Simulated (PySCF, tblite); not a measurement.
**C4H13BrGaN: geometry, infrared bands and NMR shifts**

Wanted: the infrared bands and NMR shifts of C4H13BrGaN (`C[C](C)(C)[Ga@@H-]([NH3+])[Br]`), by calculation.

Computed with tblite 0.8.0 and PySCF 2.14.0, with density-fitted response routines of our own, on a single molecule in the gas phase. Atoms are numbered from 0 throughout.

### 1 The starting structure

20 atoms, charge 0, multiplicity 1; geometry from: force field or distance geometry start.

Bonds of the start (Å): C0–C1 1.54, C1–C2 1.52, C1–C3 1.53, C1–Ga4 2.02, Ga4–N5 1.90, Ga4–Br6 2.38, C0–H7 1.11, C0–H8 1.12, C0–H9 1.11, C2–H10 1.12, C2–H11 1.11, C2–H12 1.11, C3–H13 1.12, C3–H14 1.10, C3–H15 1.12, Ga4–H16 1.61, N5–H17 1.05, N5–H18 1.05, N5–H19 1.05.

### 2 Relaxing the molecule with GFN2-xTB

Job settings and geometry (Å):

```
{"job": {"kind": "relax", "xc": "GFN2-xTB", "basis": "xTB"}, "charge": 0, "multiplicity": 1}
C     -0.504300     0.129600     1.628300
C     -0.648200     0.006600     0.095100
C     -1.860300     0.781800    -0.382500
C     -0.771800    -1.469300    -0.296800
Ga     1.014000     0.779700    -0.755400
N      2.568100    -0.131300    -0.137200
Br     0.878300     0.569700    -3.120700
H      0.378200    -0.426100     1.999400
H     -1.412000    -0.274300     2.135400
H     -0.398700     1.197300     1.924500
H     -2.801000     0.386700     0.076700
H     -1.780100     1.857400    -0.119100
H     -1.973200     0.705900    -1.479600
H      0.119700    -2.051300     0.053900
H     -0.852000    -1.573400    -1.389500
H     -1.680800    -1.924200     0.183500
H      1.124200     2.344000    -0.375100
H      2.492400    -1.158000    -0.333700
H      3.419100     0.248100    -0.611200
H      2.683100     0.012000     0.901000
```

Started as:

```bash
> OMP_NUM_THREADS=1 python probes_run.py task.json out
```

The driver reads the jobs from task.json and runs them one after another.

Output:

```text
step      E/eV     max force
  0    -637.69808    2.904
  1    -637.94122    2.111
  2    -638.08563    1.169
  3    -638.14630    0.632
  4    -638.19397    0.446
  5    -638.21638    0.420
  6    -638.23567    0.330
  7    -638.24874    0.333
  8    -638.25797    0.289
  9    -638.26398    0.185
 10    -638.27059    0.224
 11    -638.27817    0.195
 12    -638.28434    0.211
 13    -638.28869    0.201
 14    -638.29314    0.159
 15    -638.29869    0.187
 16    -638.30462    0.218
 17    -638.30941    0.186
 18    -638.31214    0.145
 19    -638.31366    0.083
 20    -638.31497    0.110
 21    -638.31631    0.111
 22    -638.31777    0.120
 23    -638.31948    0.109
 24    -638.32142    0.136
 25    -638.32320    0.121
 26    -638.32443    0.084
 27    -638.32522    0.091
 28    -638.32592    0.077
 29    -638.32672    0.084
 30    -638.32758    0.111
 31    -638.32851    0.127
 32    -638.32958    0.108
 33    -638.33078    0.146
 34    -638.33186    0.122
 35    -638.33262    0.076
 36    -638.33316    0.080
 37    -638.33357    0.054
 38    -638.33387    0.043
 39    -638.33406    0.030
 40    -638.33420    0.036
 41    -638.33433    0.036
 42    -638.33444    0.032
 43    -638.33449    0.015
 44    -638.33453    0.017
 45    -638.33458    0.024
 46    -638.33466    0.034
 47    -638.33475    0.035
 48    -638.33483    0.027
 49    -638.33487    0.014
 50    -638.33490    0.009
```

Relaxation path: (not every step is listed)

```
step  energy from step 0 (eV)  largest force (eV/Å)
   0                   0.0000                2.9043
   1                  -0.2431                2.1110
   2                  -0.3876                1.1686
   3                  -0.4482                0.6322
   4                  -0.4959                0.4461
   5                  -0.5183                0.4203
   6                  -0.5376                0.3296
   7                  -0.5507                0.3330
   8                  -0.5599                0.2890
  11                  -0.5801                0.1955
  14                  -0.5951                0.1594
  17                  -0.6113                0.1862
  20                  -0.6169                0.1099
  23                  -0.6214                0.1087
  26                  -0.6264                0.0845
  29                  -0.6286                0.0841
  32                  -0.6315                0.1080
  35                  -0.6345                0.0759
  38                  -0.6358                0.0428
  41                  -0.6363                0.0358
  44                  -0.6364                0.0171
  45                  -0.6365                0.0241
  46                  -0.6366                0.0336
  47                  -0.6367                0.0354
  48                  -0.6368                0.0271
  49                  -0.6368                0.0141
  50                  -0.6368                0.0095
```

Close pairs (by a distance rule), those that changed most:

```
   bond  before (Å)  after (Å)  change (Å)
 Ga4–N5       1.905      2.271      +0.366
Ga4–Br6       2.378      2.302      -0.076
 C1–Ga4       2.021      2.068      +0.047
Ga4–H16       1.614      1.577      -0.037
 N5–H19       1.054      1.018      -0.037
 C3–H15       1.124      1.092      -0.033
 N5–H17       1.048      1.020      -0.028
 C3–H13       1.121      1.093      -0.028
```

The final coordinates are the input of the step that follows.

### 3 Vibrational analysis with GFN2-xTB

Job settings and geometry (Å):

```
{"job": {"kind": "ir", "xc": "GFN2-xTB", "basis": "xTB"}, "charge": 0, "multiplicity": 1}
C     -0.572591     0.154986     1.620687
C     -0.738630     0.022693     0.105543
C     -2.028142     0.735275    -0.320253
C     -0.827706    -1.452848    -0.288404
Ga     0.855939     0.941895    -0.836714
N      2.721177    -0.159207    -0.154374
Br     1.270387     0.542144    -3.065985
H      0.288396    -0.420243     1.969396
H     -1.458980    -0.209505     2.143728
H     -0.419653     1.200876     1.897025
H     -2.898301     0.305525     0.181870
H     -1.976846     1.798763    -0.068332
H     -2.177377     0.645898    -1.400294
H      0.045780    -2.003999     0.070063
H     -0.875337    -1.557540    -1.375695
H     -1.719133    -1.919717     0.134639
H      1.394499     2.360812    -0.408892
H      2.689993    -1.152596    -0.383280
H      3.508909     0.242828    -0.664471
H      2.912469    -0.065359     0.840707
```

Output:

```text
mode    cm-1     km/mol
  1      15.0      2.92
  2      54.1      5.59
  3      72.3      3.74
  4      79.1      3.94
  5      97.8      5.99
  6     160.6      1.65
  7     176.7      3.06
  8     221.7      0.13
  9     238.8      5.46
 10     247.0     14.45
 11     250.4     18.16
 12     274.1      0.95
 13     292.2     12.12
 14     344.9     40.65
 15     374.0     11.82
 16     377.8     15.07
 17     410.3     56.80
 18     499.6    137.67
 19     511.1     34.06
 20     549.2    406.47
 21     844.5      4.01
 22     958.6      0.02
 23     962.9      0.65
 24     965.8      0.55
 25    1021.3      3.30
 26    1024.0      3.30
 27    1188.1     39.18
 28    1207.1      5.68
 29    1217.4      2.40
 30    1230.8    271.66
 31    1401.3      2.25
 32    1403.2      3.11
 33    1422.0      0.79
 34    1483.0      0.28
 35    1484.9      1.87
 36    1487.2     31.04
 37    1491.6     17.86
 38    1493.3     14.49
 39    1500.6      5.89
 40    1505.1      4.72
 41    1505.5      8.20
 42    1557.8    537.62
 43    2945.9     27.63
 44    2951.3     22.94
 45    2954.5     20.91
 46    2959.3     28.32
 47    2960.5     36.52
 48    2964.9     48.71
 49    2966.0    119.54
 50    2976.6     41.25
 51    2979.8     91.96
 52    3333.1     32.44
 53    3348.3     20.06
 54    3381.3      9.02
```

Which atoms move in the most intense modes:

```
cm⁻¹  km/mol                                  atoms
 410    56.8            H18 40 %, H19 28 %, N5 12 %
 500   137.7                     H16 56 %, H17 14 %
 549   406.5                               H16 87 %
1231   271.7  H18 29 %, H17 28 %, H19 27 %, N5 16 %
1558   537.6                               H16 96 %
2965    48.7             H9 45 %, H8 19 %, H14 12 %
2966   119.5                      H10 54 %, H7 21 %
2980    92.0                      H15 60 %, H8 19 %
```

### 4 Nuclear shieldings: PBE0/pcSseg-1

The job, as its differences from that of step 3:

```diff
@@ -1,2 +1,2 @@
-{"job": {"kind": "ir", "xc": "GFN2-xTB", "basis": "xTB"}, "charge": 0, "multiplicity": 1}
+{"job": {"kind": "nmr", "xc": "PBE0", "basis": "pcSseg-1"}, "charge": 0, "multiplicity": 1}
 C     -0.572591     0.154986     1.620687
```

Level: GIAO PBE0/pcSseg-1 NMR shielding, non-relativistic, gas phase.

Output:

```text
coarse grid: 72728 points
cycle   1  E = -4712.6545269845  dE = -1.473e+00  |g| = 1.223e+00  |ddm| = 3.926e+00
cycle   2  E = -4712.5912973445  dE =  6.323e-02  |g| = 1.247e+00  |ddm| = 1.391e+00
cycle   3  E = -4712.7746149488  dE = -1.833e-01  |g| = 2.193e-01  |ddm| = 9.546e-01
cycle   4  E = -4712.7813584835  dE = -6.744e-03  |g| = 4.878e-02  |ddm| = 1.994e-01
cycle   5  E = -4712.7818114339  dE = -4.530e-04  |g| = 1.649e-02  |ddm| = 5.362e-02
cycle   6  E = -4712.7818707015  dE = -5.927e-05  |g| = 2.511e-03  |ddm| = 1.591e-02
cycle   7  E = -4712.7818718749  dE = -1.173e-06  |g| = 9.006e-04  |ddm| = 3.236e-03
final grid: 152024 points
cycle   8  E = -4712.7818302176  dE =  2.784e-08  |g| = 1.203e-03  |ddm| = 2.994e-03
cycle   9  E = -4712.7818299646  dE =  2.530e-07  |g| = 1.641e-03  |ddm| = 2.672e-03
cycle  10  E = -4712.7818305526  dE = -5.880e-07  |g| = 1.214e-04  |ddm| = 1.515e-03
cycle  11  E = -4712.7818305560  dE = -3.383e-09  |g| = 1.663e-05  |ddm| = 1.087e-04
cycle  12  E = -4712.7818305560  dE = -6.003e-11  |g| = 5.350e-06  |ddm| = 1.970e-05
converged SCF energy = -4712.7818305560

GIAO shielding tensors (ppm)
atom      isotropic    diamagn.    paramagn.     s11        s22        s33       span
  0 C      155.434     248.644     -93.209    137.942    143.095    185.265     47.323
  1 C      155.250     247.310     -92.060    146.478    153.321    165.950     19.472
  2 C      157.512     247.291     -89.779    139.240    147.831    185.466     46.226
  3 C      156.100     248.437     -92.338    140.477    144.096    183.726     43.249
  4 Ga    1440.041    2638.464   -1198.424   1293.691   1448.307   1578.125    284.434
  5 N      232.101     316.463     -84.362    221.576    225.904    248.824     27.248
  6 Br    2793.016    3127.314    -334.299   2565.944   2886.023   2927.081    361.137
  7 H       30.700      32.775      -2.075     25.638     29.817     36.646     11.009
  8 H       30.688      31.563      -0.875     27.031     27.762     37.271     10.241
  9 H       30.024      31.680      -1.655     25.448     28.201     36.424     10.975
 10 H       30.941      30.745       0.196     27.332     27.913     37.579     10.247
 11 H       30.241      30.558      -0.318     25.600     28.277     36.846     11.247
 12 H       30.104      30.567      -0.464     24.589     29.869     35.853     11.264
 13 H       30.737      32.748      -2.011     26.136     29.718     36.358     10.222
 14 H       29.753      31.634      -1.882     24.248     30.330     34.680     10.433
 15 H       30.797      31.648      -0.851     27.097     27.954     37.340     10.242
 16 H       26.372      29.038      -2.666     20.301     21.027     37.787     17.485
 17 H       29.767      30.531      -0.764     24.286     26.892     38.124     13.838
 18 H       29.749      28.149       1.600     22.883     27.342     39.022     16.140
 19 H       29.879      30.376      -0.497     22.505     25.990     41.141     18.636
```

Wall time 66 s (1 thread of Arm Neoverse V1, shared host); peak memory 1 GiB.

The references, computed at this level on geometries of the same kind, shield at (ppm): 1H TMS 31.72, 13C TMS 186.9, 15N NH3 267.7, 79Br HBr 2622. Their shielding less the atom's gives the shift. The references are single molecules in the gas phase, so shifts against H2O, NH3, PH3, H3PO4 or CFCl3 are not on the usual liquid scales and can be off by tens of ppm. Atoms listed in one row are averaged.

```
                          atoms                                     environment  σ (ppm)  δ (ppm)
                             C1       fully substituted sp3 carbon bonded to Ga    155.2     31.7
                     C0, C2, C3                                   methyl carbon    156.3     30.6
                            H16             hydrogen on a Ga bonded to C, Br, N    26.37     5.35
                  H17, H18, H19  hydrogen on a donor nitrogen of a Lewis adduct    29.80     1.92
H7, H8, H9, H10, H11 and 4 more                     hydrogen on a methyl carbon    30.44     1.27
                            Ga4                        Ga bonded to C, Br, N, H     1440        –
                             N5                donor nitrogen of a Lewis adduct    232.1     35.6
                            Br6                            bromine bonded to Ga     2793     -171
```

Charges from the same density, by scheme (e):

```
     atoms  Mulliken    IAO  Hirshfeld  ESP fit
C0, C2, C3     -0.16  -0.40      -0.13    -0.47
        C1     -0.85  -0.18      -0.07     0.56
       Ga4      0.86   0.47       0.33     0.28
        N5     -0.49  -0.59      -0.18    -0.59
       Br6     -0.51  -0.33      -0.26    -0.32
```

Mayer bond orders: C0–C1 1.00, C1–C2 1.02, C1–C3 1.01, C1–Ga4 0.72, Ga4–N5 0.28, Ga4–Br6 0.76.

### 5 Outcome

| quantity | value |
| --- | --- |
| strongest single infrared mode (GFN2-xTB) | 1558 cm⁻¹, 538 km/mol |
| zero-point energy (GFN2-xTB) | 100.5 kcal/mol |
| 13C shifts against TMS (PBE0/pcSseg-1, means over atoms taken as alike) | 31.7, 30.6 ppm |
| 1H shifts against TMS (PBE0/pcSseg-1, means over atoms taken as alike) | 5.35, 1.92, 1.27 ppm |
| 15N shifts against NH3 (PBE0/pcSseg-1) | 35.6 ppm |
| 79Br shifts against HBr (PBE0/pcSseg-1) | -171 ppm |
| shieldings of Ga (PBE0/pcSseg-1) | Ga4 1440.0 ppm |

In words: Relaxing lowered the energy by 0.637 eV in 50 steps; the close pair that moved most is Ga4–N5, from 1.905 to 2.271 Å. All 54 modes are real, so the xTB geometry is a minimum. The strongest single mode, at 1558 cm⁻¹, moves mainly H16. Unscaled tight-binding wavenumbers are off by several per cent, some by more. Its intensities can rank the bands wrongly. At PBE0/pcSseg-1: Shielding is most anisotropic at Br6 (span 361 ppm, paramagnetic term -334 ppm). Spin-orbit coupling is left out, which matters for shieldings and couplings at and beside the heavy atoms.
